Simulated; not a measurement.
# Mg2ZnCd9S6O6: random occupations of a lattice

The task, for Mg2ZnCd9S6O6: see how the arrangement of the elements on one lattice changes energy, volume and gap.

All numbers below are computed with an electronic-structure code (DFT PBE, scalar-relativistic, plane waves, PAW).

1 further run of the same task is left out (it didn't finish).

## (1) Starting point

The cell holds 24 atoms (Cd9Mg2O6S6Zn): a = 6.425 Å, b = 8.798 Å, c = 8.798 Å, α = 78.47°, β = 68.58°, γ = 68.58°.

The sites of an ideal wurtzite lattice, at a guessed lattice constant, take 2 Mg, 1 Zn, 9 Cd; 6 O, 6 S (sublattices apart by semicolons), with a shake of 0.02 Å. Warren-Cowley parameters of the first shell (negative: unlike neighbours preferred): Cd-Mg +0.00, Cd-Zn -0.11, Mg-Zn +0.00. In a cell this small the draw can fall short of the order aimed at.

The coordinates stand in the first input below.

## (2) Relaxing on a coarse mesh

A cheap relaxation: coarse mesh, no symmetry, loose thresholds.

Contents of input.yaml:

```yaml
crystal:
  lattice:
    - [5.56444751, 3.21263525, 0.0]
    - [1.0e-08, 6.4252705, 6.0096033]
    - [5.5644475, -3.21263525, 6.0096033]
  atoms:
    - { symbol: O, position: [0.979069016, 0.6882664694, 0.6871062344] }
    - { symbol: O, position: [0.4760311326, 0.5208409625, 0.8557929766] }
    - { symbol: O, position: [0.9003890447, 0.4355948124, 0.439015161] }
    - { symbol: O, position: [0.8878289672, 0.7748143611, 0.1066159899] }
    - { symbol: O, position: [0.392182851, 0.6046996414, 0.2754342774] }
    - { symbol: O, position: [0.3963035168, 0.9387847097, 0.939492504] }
    - { symbol: Mg, position: [0.16653665, 0.8338035337, 0.1624074107] }
    - { symbol: Mg, position: [0.6637440746, 0.0002778007, 0.0023442329] }
    - { symbol: S, position: [0.9692602449, 0.3590442059, 0.0243566364] }
    - { symbol: S, position: [0.9730098878, 0.0221858274, 0.3594336578] }
    - { symbol: S, position: [0.4752498027, 0.8554401052, 0.5217305448] }
    - { symbol: S, position: [0.4793443851, 0.1922461606, 0.1906455997] }
    - { symbol: S, position: [0.8951292201, 0.1047307587, 0.7773699743] }
    - { symbol: S, position: [0.3978094563, 0.2714425059, 0.6040669287] }
    - { symbol: Zn, position: [0.0884674477, 0.585263018, 0.9092668862] }
    - { symbol: Cd, position: [0.1672710172, 0.1633554609, 0.8355271222] }
    - { symbol: Cd, position: [0.1659603369, 0.502830168, 0.5020470847] }
    - { symbol: Cd, position: [0.6660364192, 0.3359510256, 0.6712178188] }
    - { symbol: Cd, position: [0.6650352612, 0.6654271466, 0.3306583096] }
    - { symbol: Cd, position: [0.0781689042, 0.2510012454, 0.2504438981] }
    - { symbol: Cd, position: [0.0909928667, 0.9170255335, 0.5830074524] }
    - { symbol: Cd, position: [0.5821590101, 0.4182984528, 0.0779885659] }
    - { symbol: Cd, position: [0.5919112102, 0.7497815796, 0.7507601188] }
    - { symbol: Cd, position: [0.5811029842, 0.084224498, 0.420898981] }
  symmetry: { detect: false }
basis:
  ecutwfc: 420
kpoints:
  mp_grid: { grid: [2, 2, 2], shift: [0.5, 0.5, 0.5] }
hamiltonian:
  xc: pbe
scf:
  occupations: { method: gaussian, width: 0.1 }
  lower_state_search: "off"
output:
  forces: true
  stress: true
  eigenvalues: true
relax:
  adjacent_minimum: "off"
  f_tol: 0.04
  max_steps: 50
  cell: { stress_tol: 0.3 }
```

Launch:

```sh
$ dft run input.yaml --threads 4 --pin off --max-ram 9216MiB --backend cpu --events-out ev --progress --plain --runs-dir out
```

The log of the run, shortened:

```text
Warning: RAYON_NUM_THREADS=4 ignored (pool sized by the plan → 4); use --threads N
[...]
Pseudopotentials: kind: paw
Pseudopotential: O, paw, valence charge 6, recommended cutoff 420 eV (normal), O.paw
Pseudopotential: Mg, paw, valence charge 10, recommended cutoff 420 eV (normal), Mg.paw
Pseudopotential: S, paw, valence charge 6, recommended cutoff 420 eV (normal), S.paw
Pseudopotential: Zn, paw, valence charge 12, recommended cutoff 420 eV (normal), Zn.paw
Pseudopotential: Cd, paw, valence charge 20, recommended cutoff 420 eV (normal), Cd.paw
Functional definition: PBE
[...]
Crystal: 24 atoms, lattice volume = 429.724 Å³
[...]
relax step   6: F+E_penalty+E_count = -90283.26665955 eV  Δ(F+E_penalty+E_count) = -7.776e-3 eV  max|allowed force component| = 3.465e-2 eV/Å  Δτ_max = 0.0289 Å  P = +0.013 GPa  Ω = 467.176 Å³  energy of the carried Pulay correction = -4.794e-2 eV  (7 SCF iters, dr2 threshold 3.93e-7 eV, accepted)
[...]
relax step   7: F+E_penalty+E_count = -90283.33795433 eV  Δ(F+E_penalty+E_count) = -7.129e-2 eV  max|allowed force component| = 3.705e-2 eV/Å  Δτ_max = 0.0000 Å  P = +0.210 GPa  Ω = 467.176 Å³  stress off target by 2.99e-1 GPa  SCF on the basis re-selected at this cell (its energy is not [...]
SCF converged after 7 iterations
Free energy (F): -90283.337954 eV
[...]
E sigma→0 (E₀):  -90283.337954 eV
Fermi energy:    7.999610 eV
[...]
```

## (3) The output, continued: elements placed on the wurtzite lattice at random

The log, continued:

```text
  E_closure    = 0.000000  (closes the sum)
  Σ components = -90283.337954   (vs F -90283.337954, Δ=0.00e0)
--- Forces (eV/Å), atoms counted from 1 ---
  atom   1  O     -0.01114223     0.01675731    -0.01258207
  atom   2  O     -0.00792484    -0.00413914     0.00451473
  atom   3  O      0.00445323    -0.00633486     0.00654014
  atom   4  O      0.01020595     0.01521827    -0.02701461
  atom   5  O     -0.00363352    -0.00034444     0.00904757
  atom   6  O      0.01495939    -0.00086260     0.00941030
  atom   7  Mg     0.00843967     0.00337916    -0.00449554
  atom   8  Mg    -0.00700508    -0.00352140    -0.00086754
  atom   9  S      0.00375901    -0.02411262    -0.02333279
  atom  10  S      0.00013506     0.00442092     0.00857104
  atom  11  S      0.00058226     0.00405017    -0.01194619
  atom  12  S     -0.00399558     0.01061109    -0.01936517
  atom  13  S     -0.01449985    -0.00060134     0.02155147
  atom  14  S     -0.00056584     0.00915366    -0.00700225
  atom  15  Zn     0.01589574     0.00072629     0.03704864
  atom  16  Cd    -0.00452566     0.00842202     0.02513424
  atom  17  Cd    -0.00437463     0.00753015     0.00315994
  atom  18  Cd     0.00901139    -0.00444196    -0.00574432
  atom  19  Cd    -0.00622744    -0.01930436    -0.01285110
  atom  20  Cd    -0.01368188    -0.00315217     0.00823018
  atom  21  Cd    -0.00006206    -0.00641822    -0.00342773
  atom  22  Cd     0.00886780     0.00575686    -0.00376454
  atom  23  Cd    -0.00038065    -0.00595823    -0.00445876
  atom  24  Cd     0.00169240    -0.00684711     0.00362925
  max |Σ_I F_I| component: 1.74e-5 eV/Å
--- Stress (GPa, compression-positive) ---
        0.163861      -0.029363      -0.019679
       -0.029364       0.265699       0.046519
       -0.019679       0.046519       0.199192
  P = ⅓ Tr σ = 0.2096 GPa (2.096 kbar)
--- Band table (eV) ---
  k-point 0: bands = ["-93.9918", "-93.8131", "-93.7324", "-93.6825", "-93.6745", "-93.6720", "-93.5590", "-93.5504", "-93.5228", "-66.7127", "-66.4808", "-55.1034", "-55.0842", "-55.0133", "-54.8954", "-54.8908", "-54.8736", "-54.8476", "-54.8349", "-54.8122", "-54.8012", "-54.7769", "-54.7654", "-54.7634", "-54.7499", "-54.7372", "-54.7233", "-54.7160", "-54.7117", "-54.6968", "-54.6836", "-54.6628", "-54.6302", "-54.6156", "-54.6104", "-54.6051", "-54.5901", "-54.5592", "-33.5303", "-33.4745", "-33.4077", "-33.2992", "-33.2235", "-33.1945", "-9.6146", "-9.4898", "-9.4552", "-9.3829", "-9.2512", "-9.1707", "-4.6871", "-4.4873", "-4.4279", "-4.3911", "-4.3218", "-4.1971", "-0.1794", "-0.1497", "-0.1356", "-0.1172", "-0.0988", "-0.0865", "-0.0573", "-0.0418", "-0.0250", "-0.0041", "0.0168", "0.0237", "0.0422", "0.0557", "0.0823", "0.1000", "0.1135", "0.1464", "0.1529", "0.1673", "0.1953", "0.2084", "0.2284", "0.2514", "0.2810", "0.3019", "0.3086", "0.3230", "0.3367", "0.3661", "0.3856", "0.4021", "0.4268", "0.4380", "0.4606", "0.4714", "0.4951", "0.5241", "0.5335", "0.5914", "0.6022", "0.6269", "0.6665", "0.6933", "0.8007", "2.1037", "2.1327", "2.2144", "2.2977", "2.3137", "3.2097", "3.3145", "3.4904", "3.5723", "3.6561", "3.7499", "3.9032", "4.0684", "4.0953", "4.2940", "4.4105", "4.6699", "4.7263", "4.9664", "5.0853", "5.3198", "5.3592", "5.4758", "5.5431", "5.6008", "5.6301", "5.7261", "5.8175", "5.9333", "5.9967", "6.0686", "6.0946", "6.2433", "6.3210", "6.4039", "6.4405", "6.5189", "6.6505", "6.6935", "7.0069", "7.1127", "8.8544", "10.2607", "10.5904", "10.8284", "11.0563", "11.2770", "11.5977", "11.7310", "11.9591", "12.2884", "12.4378", "12.6420", "12.8889", "13.1289", "13.2443", "13.3435", "13.6374", "13.8291", "13.8862", "13.9674", "14.1853", "14.3477", "14.5334", "14.7104", "14.8965", "14.9902", "15.1028", "15.2837", "15.4107"]
  k-point 1: bands = ["-93.9918", "-93.8131", "-93.7324", "-93.6825", "-93.6745", "-93.6720", "-93.5590", "-93.5504", "-93.5228", "-66.7127", "-66.4808", "-55.1034", "-55.0842", "-55.0133", "-54.8954", "-54.8908", "-54.8736", "-54.8476", "-54.8349", "-54.8122", "-54.8012", "-54.7769", "-54.7654", "-54.7634", "-54.7499", "-54.7372", "-54.7233", "-54.7160", "-54.7117", "-54.6968", "-54.6836", "-54.6628", "-54.6302", "-54.6156", "-54.6104", "-54.6052", "-54.5901", "-54.5592", "-33.5303", "-33.4745", "-33.4077", "-33.2992", "-33.2235", "-33.1945", "-9.6107", "-9.4889", "-9.4610", "-9.3844", "-9.2499", "-9.1695", "-4.6373", "-4.5498", "-4.4488", "-4.3784", "-4.3265", "-4.1727", "-0.1847", "-0.1547", "-0.1307", "-0.1105", "-0.0881", "-0.0790", "-0.0574", "-0.0457", "-0.0223", "-0.0137", "0.0168", "0.0279", "0.0483", "0.0619", "0.0777", "0.0921", "0.1232", "0.1276", "0.1455", "0.1658", "0.1785", "0.1878", "0.2306", "0.2557", "0.2735", "0.2964", "0.3132", "0.3412", "0.3528", "0.3649", "0.3691", "0.3937", "0.4269", "0.4378", "0.4621", "0.4841", "0.5009", "0.5230", "0.5344", "0.5746", "0.5960", "0.6436", "0.6780", "0.7125", "0.8141", "2.1245", "2.1482", "2.2076", "2.2830", "2.3023", "3.1710", "3.3335", "3.4726", "3.4960", "3.6484", "3.7827", "3.8409", "4.0413", "4.2043", "4.2703", "4.6594", "4.8100", "4.8748", "4.9453", "5.0324", "5.2039", "5.2841", "5.3692", "5.4391", "5.5184", "5.6757", "5.7444", "5.7786", "5.8539", "5.9892", "6.0822", "6.1035", "6.2297", "6.2543", "6.3682", "6.4020", "6.5767", "6.6416", "6.7504", "6.9290", "7.1190", "9.3475", "10.0859", "10.5436", "10.9241", "11.1195", "11.4881", "11.6503", "11.8185", "12.0494", "12.1902", "12.2541", "12.7140", "12.7980", "12.9597", "13.2154", "13.4798", "13.5974", "13.7885", "13.8721", "14.0234", "14.2307", "14.4271", "14.4580", "14.6452", "14.7464", "14.8392", "14.9385", "15.2342", "15.3637"]
  k-point 2: bands = ["-93.9918", "-93.8131", "-93.7324", "-93.6825", "-93.6745", "-93.6720", "-93.5590", "-93.5504", "-93.5228", "-66.7127", "-66.4808", "-55.1034", "-55.0842", "-55.0133", "-54.8954", "-54.8908", "-54.8736", "-54.8476", "-54.8349", "-54.8122", "-54.8012", "-54.7769", "-54.7654", "-54.7634", "-54.7499", "-54.7372", "-54.7233", "-54.7160", "-54.7117", "-54.6968", "-54.6836", "-54.6628", "-54.6302", "-54.6156", "-54.6104", "-54.6051", "-54.5901", "-54.5592", "-33.5303", "-33.4745", "-33.4077", "-33.2992", "-33.2235", "-33.1945", "-9.6138", "-9.4901", "-9.4554", "-9.3831", "-9.2512", "-9.1709", "-4.6795", "-4.5128", "-4.4321", "-4.3718", "-4.3177", "-4.1990", "-0.1727", "-0.1545", "-0.1316", "-0.1207", "-0.0977", "-0.0747", "-0.0506", "-0.0373", "-0.0214", "-0.0084", "0.0155", "0.0317", "0.0398", "0.0512", "0.0849", "0.0905", "0.1123", "0.1339", "0.1440", "0.1597", "0.1788", "0.2047", "0.2180", "0.2558", "0.2674", "0.2846", "0.3070", "0.3382", "0.3479", "0.3666", "0.3901", "0.4058", "0.4324", "0.4411", "0.4503", "0.4688", "0.4949", "0.5135", "0.5557", "0.5788", "0.6158", "0.6422", "0.6636", "0.7111", "0.8183", "2.1038", "2.1532", "2.2130", "2.2808", "2.3094", "3.2075", "3.3659", "3.4289", "3.5433", "3.6300", "3.7423", "3.8414", "3.9843", "4.1669", "4.2586", "4.7169", "4.7627", "4.8654", "4.9265", "5.0713", "5.1485", "5.3546", "5.3947", "5.4830", "5.6049", "5.6441", "5.7873", "5.8081", "5.9282", "5.9806", "5.9982", "6.0850", "6.1796", "6.2504", "6.3811", "6.4426", "6.4868", "6.5967", "6.7717", "6.9680", "7.1447", "9.3374", "10.1833", "10.5178", "10.8813", "11.0741", "11.2495", "11.3785", "11.8679", "11.9915", "12.2253", "12.4809", "12.6484", "13.0298", "13.1082", "13.1691", "13.4114", "13.6641", "13.7900", "13.8701", "13.9896", "14.1734", "14.3050", "14.4897", "14.6340", "14.8199", "14.9997", "15.0220", "15.1648", "15.4225"]
  k-point 3: bands = ["-93.9918", "-93.8131", "-93.7324", "-93.6825", "-93.6745", "-93.6720", "-93.5590", "-93.5504", "-93.5228", "-66.7127", "-66.4808", "-55.1034", "-55.0842", "-55.0133", "-54.8954", "-54.8908", "-54.8736", "-54.8476", "-54.8349", "-54.8122", "-54.8012", "-54.7769", "-54.7654", "-54.7634", "-54.7499", "-54.7372", "-54.7233", "-54.7160", "-54.7117", "-54.6968", "-54.6836", "-54.6628", "-54.6302", "-54.6156", "-54.6104", "-54.6051", "-54.5901", "-54.5592", "-33.5303", "-33.4745", "-33.4077", "-33.2992", "-33.2235", "-33.1945", "-9.6100", "-9.4893", "-9.4611", "-9.3846", "-9.2499", "-9.1696", "-4.6228", "-4.5697", "-4.4460", "-4.3866", "-4.3170", "-4.1720", "-0.1773", "-0.1467", "-0.1230", "-0.1006", "-0.0886", "-0.0761", "-0.0666", "-0.0490", "-0.0216", "-0.0114", "0.0052", "0.0276", "0.0393", "0.0658", "0.0747", "0.0962", "0.1027", "0.1292", "0.1488", "0.1676", "0.1894", "0.2073", "0.2260", "0.2405", "0.2673", "0.2826", "0.3000", "0.3133", "0.3397", "0.3556", "0.3798", "0.3981", "0.4145", "0.4481", "0.4602", "0.4782", "0.4894", "0.5171", "0.5404", "0.5719", "0.6211", "0.6510", "0.6921", "0.7398", "0.8266", "2.1188", "2.1578", "2.2179", "2.2802", "2.2930", "3.1914", "3.4446", "3.5678", "3.6491", "3.6980", "3.7543", "3.8426", "4.0363", "4.1241", "4.3162", "4.4280", "4.6922", "4.7798", "4.8230", "4.8821", "4.9624", "5.2421", "5.3490", "5.4613", "5.5238", "5.5624", "5.6636", "5.9009", "5.9552", "6.0399", "6.1239", "6.1940", "6.3265", "6.3561", "6.4200", "6.5340", "6.6466", "6.6892", "6.8001", "7.0090", "7.0542", "9.6888", "10.0851", "10.2930", "10.5317", "10.9842", "11.3864", "11.6357", "11.7816", "12.1281", "12.4196", "12.5331", "12.6614", "12.9702", "13.0196", "13.1987", "13.4092", "13.5465", "13.6906", "13.7819", "13.9018", "14.1054", "14.2539", "14.4348", "14.6339", "14.7668", "14.8574", "15.0557", "15.1956", "15.3235"]
--- Relaxed structure (6 steps of the walk, 6 accepted, 1 SCFs on fresh bases) ---
  F+E_penalty+E_count = -90283.33795433 eV   max|allowed force component| = 3.705e-2 eV/Å   (the final SCF, on the basis selected at the relaxed cell)
  cell:  # Å, volume = 467.1757 Å³
    - [5.619772049299402, 3.307460811448936, -0.02427860636015508]
    - [-0.07893223888570926, 6.7062203669500144, 6.256445323258965]
    - [5.603007074250736, -3.3238389625117883, 6.152064079338753]
  atoms:
    - { symbol: O, position: [0.9862181936464359, 0.6860856650282405, 0.7061706793350189] }
    - { symbol: O, position: [0.4389159087223711, 0.553723873589978, 0.8621344581246244] }
    - { symbol: O, position: [0.8835994227277061, 0.4594909379139358, 0.4439262255137117] }
    - { symbol: O, position: [0.9280878269328322, 0.7694930529644326, 0.07221945086452242] }
    - { symbol: O, position: [0.36533508255202096, 0.6227995830548658, 0.2515194623720879] }
    - { symbol: O, position: [0.4171823669147515, 0.9074744508678554, 0.9663903001484212] }
    - { symbol: Mg, position: [0.1912643151507495, 0.8006368857834811, 0.12675918634931455] }
    - { symbol: Mg, position: [0.6778437116002095, -0.05428738048401818, 0.007796720320404689] }
    - { symbol: S, position: [0.9569351622856852, 0.4029071224545345, 0.03124337441380043] }
    - { symbol: S, position: [0.9973318880620798, -0.0015457018099921116, 0.3322908372352802] }
    - { symbol: S, position: [0.5119348212132431, 0.8183311856758444, 0.512247167317721] }
    - { symbol: S, position: [0.47484313436107933, 0.1769014561480597, 0.17066383464790436] }
    - { symbol: S, position: [0.8860582095272213, 0.10611351453245277, 0.7921833335713877] }
    - { symbol: S, position: [0.372780794521914, 0.2910688864450326, 0.6205912094082758] }
    - { symbol: Zn, position: [0.10072437101271292, 0.6116020985229855, 0.8952842595220709] }
    - { symbol: Cd, position: [0.19625922771464455, 0.14168241801915382, 0.8823943909184673] }
    - { symbol: Cd, position: [0.14409462440539278, 0.5421632052558052, 0.4862884948682] }
    - { symbol: Cd, position: [0.6659375432288439, 0.3782426556967118, 0.6751681469834258] }
    - { symbol: Cd, position: [0.7002308318251798, 0.6392693455813714, 0.2773491538827585] }
    - { symbol: Cd, position: [0.045298107278946564, 0.26258221451882197, 0.2934164990468421] }
    - { symbol: Cd, position: [0.07946012775732181, 0.9022962413913547, 0.5928714296248683] }
    - { symbol: Cd, position: [0.5352474952234817, 0.4336361004279491, 0.08005017581178064] }
    - { symbol: Cd, position: [0.6064441737454009, 0.7415122856519865, 0.77059254355365] }
    - { symbol: Cd, position: [0.5669663669897778, 0.08314988576915647, 0.42807703246546114] }
```

Wall time 51 s (4 threads of Intel Xeon 6975P-C (Granite Rapids), shared host); peak memory 1.8 GiB.

Relaxation path:

| step | energy from step 1 (eV/cell) | largest force component (eV/Å) | pressure (GPa) | volume (Å³) |
| --- | --- | --- | --- | --- |
| 1 | 0.0000 | 3.1665 | 14.98 | 429.72 |
| 2 | -6.3356 | 1.5662 | 2.96 | 463.58 |
| 3 | -7.8907 | 0.7146 | 0.15 | 470.80 |
| 4 | -8.2562 | 0.2365 | -0.25 | 469.29 |
| 5 | -8.2891 | 0.0793 | -0.06 | 467.42 |
| 6 | -8.2969 | 0.0347 | 0.01 | 467.18 |
| 7 | -8.3682 | 0.0370 | 0.21 | 467.18 |

Step 1 is the start. Step 7 repeats the geometry before on a plane-wave basis chosen anew for that cell, so the energy can jump there without any move; the table keeps such jumps.

| input's cell | before | after | change |
| --- | --- | --- | --- |
| a (Å) | 6.425 | 6.521 | +1.5 % |
| b (Å) | 8.798 | 9.172 | +4.3 % |
| c (Å) | 8.798 | 8.960 | +1.8 % |
| α (°) | 78.47 | 78.95 | +0.48° |
| β (°) | 68.58 | 69.62 | +1.04° |
| γ (°) | 68.58 | 68.84 | +0.26° |
| volume (Å³/atom) | 17.91 | 19.47 | +8.7 % |

The atom that moved most is Cd19, by 0.52 Å, apart from the change of the cell.

[end of part 1 of 3]
